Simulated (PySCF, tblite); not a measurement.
**C₆H₅BrF radical: geometry, infrared bands and EPR parameters**

Wanted: the infrared bands and EPR parameters of C₆H₅BrF radical (`FC1=C[C@@H](Br)C=C[CH]1`), by calculation.

Computed with tblite 0.8.0 and PySCF 2.14.0, with density-fitted response routines of our own, on a single molecule in the gas phase. Atoms are numbered from 0 throughout.

## 1. Starting geometry

13 atoms, charge 0, multiplicity 2; geometry from: force field or distance geometry start.

Bonds of the start (Å): F0–C1 1.34, C1–C2 1.35, C2–C3 1.47, C3–Br4 1.93, C3–C5 1.49, C5–C6 1.34, C6–C7 1.50, C7–C1 1.50, C2–H8 1.09, C3–H9 1.10, C5–H10 1.08, C6–H11 1.10, C7–H12 1.11.

## 2. Geometry optimisation with GFN2-xTB

Job settings and geometry (Å):

```
{"job": {"kind": "relax", "xc": "GFN2-xTB", "basis": "xTB"}, "charge": 0, "multiplicity": 2}
F     -1.256900     2.380200    -0.812400
C     -0.659000     1.290900    -0.316900
C      0.623200     0.961900    -0.606000
C      1.185100    -0.255000    -0.006500
Br     1.567800     0.078700     1.854400
C      0.171900    -1.336500    -0.193300
C     -1.093800    -1.012200     0.118900
C     -1.367300     0.368700     0.630800
H      1.214600     1.582700    -1.282300
H      2.125000    -0.470500    -0.545500
H      0.447600    -2.316000    -0.562100
H     -1.908700    -1.746200     0.014300
H     -1.053900     0.473600     1.688900
```

Started as:

```
OMP_NUM_THREADS=1 python probes_run.py task.json out
```

This one command runs all jobs of the session in turn.

**Question.** This job is followed by: GFN2-xTB harmonic vibrations, gas phase; UKS B3LYP, def2-TZVP-core on Br, pcH-1 on C F H, non-relativistic, mean-field spin-orbit, GIAO. What will the session give for the following? strongest single infrared mode (GFN2-xTB); zero-point energy (GFN2-xTB); g(iso) (B3LYP); ⟨S²⟩; largest a(iso); potential on the surface of density 0.002 e/bohr³, 1st and 99th percentile; property runs in this session.

**Answer**, as computed:

| quantity | value |
| --- | --- |
| strongest single infrared mode (GFN2-xTB) | 1231 cm⁻¹, 163 km/mol |
| zero-point energy (GFN2-xTB) | 56.2 kcal/mol |
| g(iso) (B3LYP) | 2.72529 |
| ⟨S²⟩ | 0.753 (exact 0.75) |
| largest a(iso) | 79Br on Br4, -49.0 MHz |
| potential on the surface of density 0.002 e/bohr³, 1st and 99th percentile | -0.86 V and 1.26 V |
| property runs in this session | 1, of which 0 failed and 1 gave unsound results |

**Reading.** Relaxing lowered the energy by 2.665 eV in 95 steps; the close pair that moved most is C3–Br4, from 1.929 to 3.408 Å. The frame itself reshapes: C3···Br4 goes from 1.93 to 3.41 Å. No mode is imaginary among the 33: a minimum at this level. The strongest single mode, at 1231 cm⁻¹, has its largest shares on C1, H11, H9 and F0 (the list is cut at 4 atoms). GFN2-xTB is a fitted tight-binding method: band positions and strengths are rough. Its intensities can rank the bands wrongly. The structure rearranged or came apart on optimisation; the results belong to the end geometry, not to the formula as drawn. Br4 carries the largest spin population, 0.80 e. The isotropic g lies 723.0 ppt above the free-electron value. These values are not to be trusted: the run shows nearly degenerate orbitals, where second-order g theory doesn't apply. The hyperfine terms hold no scalar relativity, which the heavier nuclei need. Their spin-orbit part is missing too, as the state is near-degenerate. The conformer search found further structures of the same energy, which may be mirror or relabelled copies of this one.

Wall times with 13 atoms in the input: PySCF, 3 min, on one thread of Arm Neoverse V1. Time covers all that its run computed. The hosts were shared with other jobs, which can slow a run.
